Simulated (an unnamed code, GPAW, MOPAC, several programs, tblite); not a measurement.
## What each method gives for PtOS (Janus 1T monolayer)

PtOS (Janus 1T monolayer), relaxed with r2SCAN in the unnamed code, was computed with several methods. The sheet's in-plane cell has a = 3.343 Å, b = 3.343 Å (γ = 120.0°), and its outermost atoms lie 2.17 Å apart along the normal. Pt is surrounded by 3 O at 2.16 Å and 3 S at 2.27 Å; O is surrounded by 3 Pt at 2.16 Å; S is surrounded by 3 Pt at 2.27 Å. These are computed values for a spin-unpolarised cell that may be hypothetical; none is a measurement.

```xyz
3
Lattice="3.3429 0.0000 0.0000 -1.6714 2.8950 0.0000 0.0000 0.0000 29.1078" Properties=species:S:1:pos:R:3 pbc="T T F"
Pt    0.0000    0.0000    9.0788
O     0.0000    1.9300   10.0434
S     1.6714    0.9650    7.8777
```
Periodic in the plane only; c spans the vacuum.

Gaps and times are for a single point on this cell. Times are rough, from shared hosts (Arm Neoverse V2), and each method has its own mesh and cell size. PM6 (MOPAC), PM7 (MOPAC), GFN1-xTB (tblite), GFN2-xTB (tblite) treat a cluster of cells at its zone centre, which samples few k points: where these miss a band edge, the gap comes out too large for that reason alone. Gaps from k meshes are read at a limited set of points (mesh, symmetry points, PBE's band edges), so each method's own least gap may be somewhat smaller. xTB and the PM methods were fitted mostly to molecules, and can miss a solid's gap by electronvolts. Minimal bases can be far off for gaps. GLLB-SC's gap includes the derivative discontinuity. d marks a direct gap, i an indirect one (no mark: not told apart).

```
                              method              kind  gap (eV)  atoms computed  processor time
                   GFN1-xTB (tblite)     tight binding      2.07              27               -
                   GFN2-xTB (tblite)     tight binding      1.51              27               -
                         PM7 (MOPAC)    semi-empirical      6.42              27               -
                         PM6 (MOPAC)    semi-empirical      4.22              27               -
light PBE (260 eV and a coarse mesh)  light plane-wave    1.26 i               3           3.7 s
                                 PBE         semilocal    1.30 i               3            13 s
              PBE/single zeta (GPAW)       small basis    1.31 i               3               -
                              r2SCAN         semilocal    1.52 i               3            33 s
                      GLLB-SC (GPAW)   model potential      2.28               3               -
```

Against r2SCAN (1.52 eV) and with closed or daggered gaps left aside, the nearest gap at the points sampled is that of GFN2-xTB (tblite) (-0.01 eV) and the farthest that of PM7 (MOPAC) (+4.90 eV). r2SCAN is only a yardstick of convenience: semilocal gaps usually lie below measured ones, which GLLB-SC and hybrids aim to mend.

No spin-orbit coupling is included; it can move band edges with weight on the heavy atoms by tenths of an eV.
